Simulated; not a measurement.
# BPb2: a trial structure relaxed, part 2 of 2

Where does BPb2 go from the start given, CaCl2 type (Pnnm, No. 58)?

DFT PBE, scalar-relativistic, plane waves, PAW.

## 6. Second relaxation, mesh chosen anew

input.yaml

```yaml
crystal:
  lattice:
    - [5.5642349216, 0.0, 0.0]
    - [0.0, 6.5484901518, 0.0]
    - [0.0, 0.0, 3.8988284067]
  atoms:
    - { symbol: B, position: [0.5, 0.5, 0.5] }
    - { symbol: B, position: [0.0, 0.0, 0.0] }
    - { symbol: Pb, position: [0.2607318622, 0.8576972251, 0.5] }
    - { symbol: Pb, position: [0.7607318622, 0.6423027749, 0.0] }
    - { symbol: Pb, position: [0.7392681378, 0.1423027749, 0.5] }
    - { symbol: Pb, position: [0.2392681378, 0.3576972251, 0.0] }
basis:
  ecutwfc: 420
kpoints:
  mp_grid: { grid: [8, 6, 10] }
hamiltonian:
  xc: pbe
scf:
  occupations: { method: gaussian, width: 0.1 }
output:
  forces: true
  stress: true
  eigenvalues: true
relax:
  adjacent_minimum: "off"
  f_tol: 0.01
  max_steps: 80
  cell: { stress_tol: 0.05 }
```

Launch:

```bash
$ dft run input.yaml --threads 1 --pin off --max-ram 2560MiB --backend cpu --events-out ev --progress --plain --runs-dir out
```

Log:

```text
Warning: RAYON_NUM_THREADS=1 ignored (pool sized by the plan → 1); use --threads N
Engine: dft, aarch64-unknown-linux-gnu
Pseudopotentials: kind: paw
Pseudopotential: B, paw, valence charge 3, recommended cutoff 420 eV (normal), B.paw
Pseudopotential: Pb, paw, valence charge 14, recommended cutoff 420 eV (normal), Pb.paw
Functional definition: PBE
  parameter kappa = 0.804
  parameter beta = 0.06672455060314922
  exchange = pbe_x(kappa = kappa, mu = beta*pi^2/3)
  correlation = pbe_c(beta = beta)
Crystal: 6 atoms, lattice volume = 142.063 Å³
Basis set: ecut = 420 eV, 2803 PW (Γ), exchange–correlation on 80×90×54 points (8 copies of the dense FFT grid, shifted against one another)
Bands: 38, of which v1, the nominal top of the filled ones, is band 31 counted from 1 (30 counted from 0)
Symmetry: 8 space group operations
Space group: Pnnm (ITA 58), of the structure as read, at distance tolerance 5.2e-5 Å
k-points: 120 of 480
Non-local potential: B, projectors of the file, l = 0: 2, l = 1: 2, l = 2: 1
Non-local potential: Pb, projectors of the file, l = 0: 2, l = 1: 2, l = 2: 2, l = 3: 2
PAW form: soft (Blöchl's): semilocal exchange-correlation on the pseudo side does not see the compensation charge
PAW one-centre angular grid: B, 110 points (default); XC on 64 Gauss nodes
PAW one-centre angular grid: Pb, 590 points (default); XC on 64 Gauss nodes
Initial density: superposition of atomic densities (neutral atoms: chi_scale 0, normalization atom), corrected by the library's trained network
Initial wavefunctions: pseudopotential atomic-orbital guess
Functional: x = pbe(κ = 0.804, μ = 0.2195149727645171), c = pbe(β = 0.06672455060314922)
SCF iter   1: F=—  HF=-47932.546536 eV  |F-HF|=—  |Δ(HF+E_count)|=         —  Δρ=1.23e-3  dr2=2.72e-3  ethr=1.77e-3  ⟨swp⟩=7.7  Hψ=21843  notcnv=0  defer=4
preconditioner: auto → Kerker (q_TF=auto, 2.376 Å⁻¹)  [metal: Δε(μ)=0.007 eV  Ē_g=15.019 eV  σ=0.100 eV  W_gap=0.04  n_scr=34 (ndim 8)  ℏωp=24.5 eV  f_vac=0.000  D(μ)=4.05/eV (n_scr^D=34)]
SCF iter   2: F=—  HF=-47932.547442 eV  |F-HF|=—  |Δ(HF+E_count)|=   9.06e-4  Δρ=7.34e-4  dr2=1.03e-3  ethr=4.38e-6  ⟨swp⟩=2.2  Hψ=9082  notcnv=0  defer=6
SCF iter   3: F=—  HF=-47932.547543 eV  |F-HF|=—  |Δ(HF+E_count)|=   1.01e-4  Δρ=1.88e-4  dr2=1.08e-4  ethr=1.66e-6  ⟨swp⟩=2.3  Hψ=6103  notcnv=0  defer=6
SCF iter   4: F=—  HF=-47932.547531 eV  |F-HF|=—  |Δ(HF+E_count)|=   1.22e-5  Δρ=7.17e-5  dr2=1.36e-5  ethr=1.74e-7  ⟨swp⟩=2.3  Hψ=6180  notcnv=0  defer=6
SCF iter   5: F=—  HF=-47932.547532 eV  |F-HF|=—  |Δ(HF+E_count)|=   1.48e-6  Δρ=2.70e-5  dr2=1.57e-6  ethr=2.19e-8  ⟨swp⟩=2.0  Hψ=5517  notcnv=0  defer=6
SCF iter   6: F=—  HF=-47932.547533 eV  |F-HF|=—  |Δ(HF+E_count)|=   7.40e-7  Δρ=6.77e-6  dr2=1.20e-7  ethr=2.53e-9  ⟨swp⟩=2.3  Hψ=6538  notcnv=0  defer=6
SCF iter   7: F=-47932.547533 eV  HF=-47932.547533 eV  |F-HF|=2.31e-9  |Δ(HF+E_count)|=   4.08e-8  Δρ=1.90e-6  dr2=6.88e-9  ethr=1.61e-10  ⟨swp⟩=8.8  Hψ=19436  notcnv=0
SCF 1 converged in 7 iterations: F = -47932.547533 eV  dr2 = 6.88e-9
relax step   1: F+E_penalty+E_count = -47932.54753295 eV  Δ(F+E_penalty+E_count) = +0.000e0 eV  max|allowed force component| = 1.193e-2 eV/Å  Δτ_max = 0.0000 Å  P = -0.010 GPa  Ω = 142.063 Å³  (7 SCF iters, dr2 threshold 1.00e-7 eV, accepted)
Crystal: 6 atoms, lattice volume = 141.784 Å³
Basis set: ecut = 420 eV, 2799 PW (Γ), exchange–correlation on 80×90×54 points (8 copies of the dense FFT grid, shifted against one another)
Initial density: handed on by an earlier stage of this run
Initial wavefunctions: those handed on with the density
iter 1 solved again at ethr=7.23e-7 eV; its pass at ethr=3.10e-3 eV (dr2=4.48e-4 eV) is discarded
SCF iter   1: F=—  HF=-47932.545720 eV  |F-HF|=—  |Δ(HF+E_count)|=         —  Δρ=6.69e-4  dr2=3.66e-4  ethr=7.23e-7  ⟨swp⟩=3.0  Hψ=24662  notcnv=0
preconditioner: auto → Kerker (q_TF=auto, 2.377 Å⁻¹)  [metal: Δε(μ)=0.001 eV  Ē_g=15.012 eV  σ=0.100 eV  W_gap=0.00  n_scr=34 (ndim 8)  ℏωp=24.6 eV  f_vac=0.000  D(μ)=3.81/eV (n_scr^D=28)]
SCF iter   2: F=—  HF=-47932.545664 eV  |F-HF|=—  |Δ(HF+E_count)|=   5.60e-5  Δρ=3.60e-4  dr2=1.20e-4  ethr=5.91e-7  ⟨swp⟩=2.0  Hψ=7609  notcnv=0
SCF iter   3: F=—  HF=-47932.545662 eV  |F-HF|=—  |Δ(HF+E_count)|=   1.95e-6  Δρ=7.14e-5  dr2=9.78e-6  ethr=1.93e-7  ⟨swp⟩=2.2  Hψ=7141  notcnv=0
SCF iter   4: F=—  HF=-47932.545657 eV  |F-HF|=—  |Δ(HF+E_count)|=   5.08e-6  Δρ=1.53e-5  dr2=6.18e-7  ethr=1.58e-8  ⟨swp⟩=2.9  Hψ=8277  notcnv=0
SCF iter   5: F=—  HF=-47932.545658 eV  |F-HF|=—  |Δ(HF+E_count)|=   2.10e-7  Δρ=6.45e-6  dr2=1.12e-7  ethr=9.97e-10  ⟨swp⟩=2.6  Hψ=7612  notcnv=0
SCF iter   6: F=-47932.545658 eV  HF=-47932.545658 eV  |F-HF|=1.16e-9  |Δ(HF+E_count)|=   2.16e-8  Δρ=2.23e-6  dr2=1.05e-8  ethr=2.89e-11  ⟨swp⟩=4.2  Hψ=21140  notcnv=0
SCF 2 converged in 6 iterations: F = -47932.545658 eV  dr2 = 1.05e-8
relax step   2: F+E_penalty+E_count = -47932.54565760 eV  Δ(F+E_penalty+E_count) = +1.875e-3 eV  max|allowed force component| = 6.254e-2 eV/Å  Δτ_max = 0.0219 Å  P = +0.025 GPa  Ω = 141.784 Å³  energy of the carried Pulay correction = +7.650e-5 eV  (6 SCF iters, dr2 threshold 1.79e-8 eV, rejected (line search))
Crystal: 6 atoms, lattice volume = 141.940 Å³
iter 1 solved again at ethr=7.08e-7 eV; its pass at ethr=3.10e-3 eV (dr2=4.39e-4 eV) is discarded
SCF iter   1: F=—  HF=-47932.547795 eV  |F-HF|=—  |Δ(HF+E_count)|=         —  Δρ=6.89e-4  dr2=4.78e-4  ethr=7.08e-7  ⟨swp⟩=3.0  Hψ=24409  notcnv=0
preconditioner: auto → Kerker (q_TF=auto, 2.377 Å⁻¹)  [metal: Δε(μ)=0.004 eV  Ē_g=15.011 eV  σ=0.100 eV  W_gap=0.02  n_scr=34 (ndim 8)  ℏωp=24.5 eV  f_vac=0.000  D(μ)=4.01/eV (n_scr^D=34)]
SCF iter   2: F=—  HF=-47932.547725 eV  |F-HF|=—  |Δ(HF+E_count)|=   7.03e-5  Δρ=3.81e-4  dr2=1.46e-4  ethr=7.08e-7  ⟨swp⟩=1.9  Hψ=7848  notcnv=0
SCF iter   3: F=—  HF=-47932.547710 eV  |F-HF|=—  |Δ(HF+E_count)|=   1.48e-5  Δρ=6.51e-5  dr2=6.75e-6  ethr=2.35e-7  ⟨swp⟩=2.1  Hψ=8246  notcnv=0
SCF iter   4: F=—  HF=-47932.547709 eV  |F-HF|=—  |Δ(HF+E_count)|=   1.24e-6  Δρ=1.40e-5  dr2=4.12e-7  ethr=1.09e-8  ⟨swp⟩=2.1  Hψ=8321  notcnv=0
SCF iter   5: F=—  HF=-47932.547709 eV  |F-HF|=—  |Δ(HF+E_count)|=   7.20e-7  Δρ=4.48e-6  dr2=5.28e-8  ethr=6.65e-10  ⟨swp⟩=2.8  Hψ=7726  notcnv=0
SCF iter   6: F=—  HF=-47932.547709 eV  |F-HF|=—  |Δ(HF+E_count)|=   1.45e-8  Δρ=1.48e-6  dr2=6.11e-9  ethr=8.51e-11  ⟨swp⟩=2.2  Hψ=6455  notcnv=0
SCF iter   7: F=—  HF=-47932.547709 eV  |F-HF|=—  |Δ(HF+E_count)|=   1.17e-9  Δρ=4.06e-7  dr2=3.96e-10  ethr=9.86e-12  ⟨swp⟩=2.2  Hψ=5879  notcnv=0
SCF iter   8: F=-47932.547709 eV  HF=-47932.547709 eV  |F-HF|=7.28e-12  |Δ(HF+E_count)|=  4.37e-11  Δρ=1.53e-7  dr2=4.71e-11  ethr=1.00e-12  ⟨swp⟩=6.0  Hψ=20094  notcnv=0
SCF 3 converged in 8 iterations: F = -47932.547709 eV  dr2 = 4.71e-11
relax step   3: F+E_penalty+E_count = -47932.54770944 eV  Δ(F+E_penalty+E_count) = -1.765e-4 eV  max|allowed force component| = 1.276e-2 eV/Å  Δτ_max = 0.0093 Å  P = +0.073 GPa  Ω = 141.940 Å³  energy of the carried Pulay correction = +3.354e-5 eV  (8 SCF iters, accepted)
Crystal: 6 atoms, lattice volume = 142.210 Å³
iter 1 solved again at ethr=1.96e-7 eV; its pass at ethr=3.10e-3 eV (dr2=1.21e-4 eV) is discarded
SCF iter   1: F=—  HF=-47932.547780 eV  |F-HF|=—  |Δ(HF+E_count)|=         —  Δρ=2.55e-4  dr2=1.40e-4  ethr=1.96e-7  ⟨swp⟩=3.0  Hψ=23291  notcnv=0
preconditioner: auto → Kerker (q_TF=auto, 2.376 Å⁻¹)  [metal: Δε(μ)=0.002 eV  Ē_g=15.007 eV  σ=0.100 eV  W_gap=0.01  n_scr=34 (ndim 8)  ℏωp=24.5 eV  f_vac=0.000  D(μ)=3.99/eV (n_scr^D=34)]
SCF iter   2: F=—  HF=-47932.547754 eV  |F-HF|=—  |Δ(HF+E_count)|=   2.65e-5  Δρ=1.27e-4  dr2=2.69e-5  ethr=1.96e-7  ⟨swp⟩=2.0  Hψ=5251  notcnv=0
SCF iter   3: F=—  HF=-47932.547746 eV  |F-HF|=—  |Δ(HF+E_count)|=   7.36e-6  Δρ=3.07e-5  dr2=1.16e-6  ethr=4.34e-8  ⟨swp⟩=2.0  Hψ=5310  notcnv=0
SCF iter   4: F=—  HF=-47932.547747 eV  |F-HF|=—  |Δ(HF+E_count)|=   2.44e-7  Δρ=5.75e-6  dr2=6.44e-8  ethr=1.88e-9  ⟨swp⟩=2.3  Hψ=6102  notcnv=0
SCF iter   5: F=-47932.547747 eV  HF=-47932.547747 eV  |F-HF|=3.46e-9  |Δ(HF+E_count)|=   2.02e-8  Δρ=2.33e-6  dr2=9.51e-9  ethr=3.61e-11  ⟨swp⟩=6.0  Hψ=19736  notcnv=0
SCF 4 converged in 5 iterations: F = -47932.547747 eV  dr2 = 9.51e-9
relax step   4: F+E_penalty+E_count = -47932.54774672 eV  Δ(F+E_penalty+E_count) = -3.728e-5 eV  max|allowed force component| = 3.007e-3 eV/Å  Δτ_max = 0.0034 Å  P = -0.055 GPa  Ω = 142.210 Å³  energy of the carried Pulay correction = -4.025e-5 eV  (5 SCF iters, dr2 threshold 2.24e-8 eV, accepted)
Crystal: 6 atoms, lattice volume = 142.067 Å³
iter 1 solved again at ethr=2.91e-8 eV; its pass at ethr=3.10e-3 eV (dr2=1.80e-5 eV) is discarded
SCF iter   1: F=—  HF=-47932.547828 eV  |F-HF|=—  |Δ(HF+E_count)|=         —  Δρ=7.64e-5  dr2=1.98e-5  ethr=2.91e-8  ⟨swp⟩=3.0  Hψ=23592  notcnv=0
preconditioner: auto → Kerker (q_TF=auto, 2.376 Å⁻¹)  [metal: Δε(μ)=0.003 eV  Ē_g=15.007 eV  σ=0.100 eV  W_gap=0.02  n_scr=34 (ndim 8)  ℏωp=24.5 eV  f_vac=0.000  D(μ)=4.00/eV (n_scr^D=34)]
SCF iter   2: F=—  HF=-47932.547826 eV  |F-HF|=—  |Δ(HF+E_count)|=   1.94e-6  Δρ=3.34e-5  dr2=3.32e-6  ethr=2.91e-8  ⟨swp⟩=2.0  Hψ=5307  notcnv=0
SCF iter   3: F=—  HF=-47932.547823 eV  |F-HF|=—  |Δ(HF+E_count)|=   2.89e-6  Δρ=9.35e-6  dr2=1.58e-7  ethr=5.36e-9  ⟨swp⟩=2.0  Hψ=5330  notcnv=0
SCF iter   4: F=—  HF=-47932.547823 eV  |F-HF|=—  |Δ(HF+E_count)|=   7.96e-9  Δρ=2.93e-6  dr2=1.71e-8  ethr=2.55e-10  ⟨swp⟩=2.3  Hψ=6575  notcnv=0
SCF iter   5: F=-47932.547823 eV  HF=-47932.547823 eV  |F-HF|=3.49e-10  |Δ(HF+E_count)|=  2.26e-10  Δρ=9.57e-7  dr2=2.09e-9  ethr=2.22e-11  ⟨swp⟩=5.3  Hψ=17359  notcnv=0
SCF 5 converged in 5 iterations: F = -47932.547823 eV  dr2 = 2.09e-9
relax step   5: F+E_penalty+E_count = -47932.54782288 eV  Δ(F+E_penalty+E_count) = -7.616e-5 eV  max|allowed force component| = 1.828e-4 eV/Å  Δτ_max = 0.0005 Å  P = -0.003 GPa  Ω = 142.067 Å³  energy of the carried Pulay correction = -1.174e-6 eV  (5 SCF iters, dr2 threshold 1.38e-8 eV, accepted)
Initial wavefunctions: pseudopotential atomic-orbital guess (no wavefunctions were taken with the density)
iter 1 solved again at ethr=2.75e-8 eV; its pass at ethr=3.10e-3 eV (dr2=1.70e-5 eV) is discarded
SCF iter   1: F=—  HF=-47932.547819 eV  |F-HF|=—  |Δ(HF+E_count)|=         —  Δρ=5.88e-6  dr2=4.29e-9  ethr=2.75e-8  ⟨swp⟩=3.8  Hψ=35603  notcnv=0
preconditioner: auto → Kerker (q_TF=auto, 2.376 Å⁻¹)  [metal: Δε(μ)=0.003 eV  Ē_g=15.008 eV  σ=0.100 eV  W_gap=0.02  n_scr=34 (ndim 8)  ℏωp=24.5 eV  f_vac=0.000  D(μ)=4.00/eV (n_scr^D=34)]
SCF iter   2: F=—  HF=-47932.547821 eV  |F-HF|=—  |Δ(HF+E_count)|=   1.70e-6  Δρ=3.10e-6  dr2=1.91e-9  ethr=6.92e-12  ⟨swp⟩=3.3  Hψ=10441  notcnv=0
SCF iter   3: F=—  HF=-47932.547821 eV  |F-HF|=—  |Δ(HF+E_count)|=   9.48e-8  Δρ=4.03e-7  dr2=2.07e-10  ethr=3.09e-12  ⟨swp⟩=2.0  Hψ=6044  notcnv=0
SCF iter   4: F=-47932.547821 eV  HF=-47932.547821 eV  |F-HF|=0.00e0  |Δ(HF+E_count)|=   1.07e-9  Δρ=1.28e-7  dr2=3.85e-11  ethr=1.00e-12  ⟨swp⟩=7.4  Hψ=19244  notcnv=0
SCF 6 converged in 4 iterations: F = -47932.547821 eV  dr2 = 3.85e-11
relax step   6: F+E_penalty+E_count = -47932.54782113 eV  Δ(F+E_penalty+E_count) = +1.754e-6 eV  max|allowed force component| = 1.825e-4 eV/Å  Δτ_max = 0.0000 Å  P = -0.003 GPa  Ω = 142.067 Å³  stress off target by 1.39e-2 GPa  SCF on the basis re-selected at this cell (its energy is not comparable with the rows above)  (4 SCF iters)
basis re-selected at this cell: Δ(F+E_penalty+E_count) = +1.754e-6 eV, ΔP = +0.000 GPa vs the last step (what re-selecting the basis moved, of the pressure what is left beyond the Pulay correction that the steps carried, after the strain that the cell walked since its last selection, with what the two solves' SCF thresholds leave and, on support functions, any second-order correction that the steps lacked; it is no measure of the basis error at this ecutwfc). This SCF's stress stands 1.39e-2 GPa from its target on what of the cell is left free (relax.cell.stress_tol is 5.00e-2 GPa) and its largest allowed force component is 1.82e-4 eV/Å (relax.f_tol is 1.00e-2 eV/Å): within both
SCF converged after 4 iterations
Free energy (F): -47932.547821 eV
Harris-Foulkes:  -47932.547821 eV  (|F-HF|=0.00e0)
Internal energy: -47932.527828 eV  (E = F + TS)
E sigma→0 (E₀):  -47932.537824 eV
Entropy (-TS):   -0.019993 eV (-3.332 meV/atom)
Fermi energy:    10.044092 eV
--- Per-component energies (eV) ---
  E_band       = -156.353720
  E_kinetic    = 1239.942387
  E_local      = -4280.817411  (includes V_loc(G=0)·N_el)
  E_nonlocal   = 1426.256288
  E_hartree    = 1704.810046
  E_xc         = -941.171503
  E_vxc        = -598.606471  (∫ρ·V_xc dr)
  E_paw        = -41784.514788  (= ΣΔE_a)
  E_vpaw       = -1352.748633  (= ΣTr[D̂ρ^β])
  E_aug_tail   = 0.000192  (compensation charges beyond the density's cutoff)
  E_ewald      = -5297.033039
  E_smearing   = -0.019993  (= −TS)
  E_closure    = -0.000000  (closes the sum)
  Σ components = -47932.547821   (vs F -47932.547821, Δ=0.00e0)
--- Forces (eV/Å), atoms counted from 1 ---
  atom   1  B      0.00000000     0.00000000     0.00000000
  atom   2  B     -0.00000000     0.00000000     0.00000000
  atom   3  Pb    -0.00016691    -0.00018250     0.00000000
  atom   4  Pb    -0.00016691     0.00018250    -0.00000000
  atom   5  Pb     0.00016691     0.00018250    -0.00000000
  atom   6  Pb     0.00016691    -0.00018250     0.00000000
  max |Σ_I F_I| component: 1.39e-17 eV/Å
--- Stress (GPa, compression-positive) ---
        0.005516      -0.000000      -0.000000
       -0.000000      -0.013870       0.000000
       -0.000000       0.000000      -0.001336
  P = ⅓ Tr σ = -0.0032 GPa (-0.032 kbar)
--- Band table (eV; the first three rows and the last of 120) ---
  k-point 0: bands = ["-6.9135", "-6.9120", "-6.8425", "-6.8275", "-6.8135", "-6.7691", "-6.7622", "-6.7545", "-6.7429", "-6.7247", "-6.7156", "-6.7004", "-6.6857", "-6.6799", "-6.6566", "-6.6538", "-6.6458", "-6.5960", "-6.5895", "-6.5626", "-1.8281", "1.1730", "1.6194", "2.3090", "4.2025", "7.2520", "7.4961", "7.6771", "8.2305", "8.3930", "10.3630", "12.6010", "12.6350", "13.2256", "13.2685", "13.4059", "13.6068", "13.9794"]
  k-point 1: bands = ["-6.9200", "-6.9045", "-6.8354", "-6.8252", "-6.8143", "-6.7771", "-6.7590", "-6.7438", "-6.7426", "-6.7188", "-6.7122", "-6.6954", "-6.6899", "-6.6842", "-6.6743", "-6.6563", "-6.6342", "-6.5994", "-6.5890", "-6.5613", "-1.7302", "1.2513", "1.7010", "2.3794", "4.1278", "7.3167", "7.3577", "7.4279", "8.2741", "8.5776", "9.7142", "12.0556", "12.0997", "13.0668", "13.2055", "13.4454", "13.4910", "14.3301"]
  k-point 2: bands = ["-6.9327", "-6.8915", "-6.8203", "-6.8189", "-6.8119", "-6.7878", "-6.7561", "-6.7393", "-6.7262", "-6.7252", "-6.7054", "-6.6984", "-6.6968", "-6.6827", "-6.6800", "-6.6559", "-6.6278", "-6.6042", "-6.5864", "-6.5591", "-1.4376", "1.4569", "1.9396", "2.5787", "3.8175", "6.8982", "7.0126", "7.6678", "8.3123", "8.9450", "8.9765", "10.5305", "10.6964", "12.6366", "13.0310", "13.8512", "14.0242", "14.1177"]
  k-point 119: bands = ["-6.8828", "-6.8828", "-6.8524", "-6.8524", "-6.8276", "-6.8276", "-6.8122", "-6.8122", "-6.7363", "-6.7363", "-6.6852", "-6.6852", "-6.6311", "-6.6311", "-6.6179", "-6.6179", "-6.5931", "-6.5931", "-6.5780", "-6.5780", "1.6239", "1.6239", "1.9035", "1.9035", "3.4422", "3.4422", "6.0663", "6.0663", "9.6395", "9.6395", "9.9413", "9.9413", "11.3124", "11.3124", "12.5563", "12.5563", "14.1454", "14.1454"]
--- Relaxed structure (5 steps of the walk, 4 accepted, 1 SCFs on fresh bases) ---
  F+E_penalty+E_count = -47932.54782113 eV   max|allowed force component| = 1.825e-4 eV/Å   (the final SCF, on the basis selected at the relaxed cell)
  cell:  # Å, volume = 142.0672 Å³
    - [5.574767219316838, 2.6699043906259212e-33, 1.971622722334532e-32]
    - [3.1421826818257225e-33, 6.54866890199009, 1.4502381608426412e-33]
    - [1.3815052207188644e-32, 8.634402139887864e-34, 3.8914737632343366]
  atoms:
    - { symbol: B, position: [0.5, 0.5, 0.49999999999999994] }
    - { symbol: B, position: [3.2475329425695163e-21, -1.1037680924434029e-20, -4.430711645171786e-36] }
    - { symbol: Pb, position: [0.26096423619852366, 0.8586762389333993, 0.49999999999999994] }
    - { symbol: Pb, position: [0.7609642361985235, 0.6413237610666008, -9.387658359742841e-35] }
    - { symbol: Pb, position: [0.7390357638014766, 0.14132376106660077, 0.49999999999999994] }
    - { symbol: Pb, position: [0.23903576380147637, 0.3586762389333993, 1.0371475730280638e-34] }
```

It took 4.3 min on 1 thread of Arm Neoverse V1, shared host; peak memory 0.7 GiB.

Relaxation path:

```
step  energy from step 1 (eV/cell)  largest force component (eV/Å)  pressure (GPa)  volume (Å³)
   1                        0.0000                          0.0119           -0.01       142.06
   2                        0.0019                          0.0625            0.03       141.78
   3                       -0.0002                          0.0128            0.07       141.94
   4                       -0.0002                          0.0030           -0.06       142.21
   5                       -0.0003                          0.0002            0.00       142.07
   6                       -0.0003                          0.0002            0.00       142.07
```

Step 1 is the start. Step 6 repeats the geometry before it on a plane-wave basis chosen anew for that cell, so its energy need not be comparable with the rows above. Step 2 was tried and not accepted.

|  | before | after | change |
| --- | --- | --- | --- |
| a (Å) | 5.564 | 5.575 | +0.2 % |
| b (Å) | 6.548 | 6.549 | 0.0 % |
| c (Å) | 3.899 | 3.891 | -0.2 % |
| volume (Å³/atom) | 23.68 | 23.68 | 0.0 % |
| shortest distance (Å) | 2.603 | 2.600 | -0.1 % |
| space group (0.01 Å) | Pnnm | Pnnm | same |

Forces and stress were held to the start's 8 operations: a distortion of lower symmetry was not tested.

## 7. Results

What follows sums up all 2 parts. Changes of volume or cell count from the first structure of part 1.

Formation energies count from the elements, computed with the same settings in runs not shown here.

```
                          quantity                                                                      value
                              cell  a = 5.575 Å, b = 6.549 Å, c = 3.891 Å, α = 90.00°, β = 90.00°, γ = 90.00°
                       space group                                                              Pnnm (No. 58)
                            volume                                                              23.68 Å³/atom
                   gap on the mesh                                                               none (metal)
formation energy from the elements                                                             +0.823 eV/atom
```

**Reading.** The space group stayed Pnnm, and from the first guess the volume went from 23.93 to 23.68 Å³/atom. The formation energy of +0.82 eV/atom is positive, so the elements lie lower than this structure; another structure of the compound can lie lower. The runs treat Pb without spin-orbit coupling.
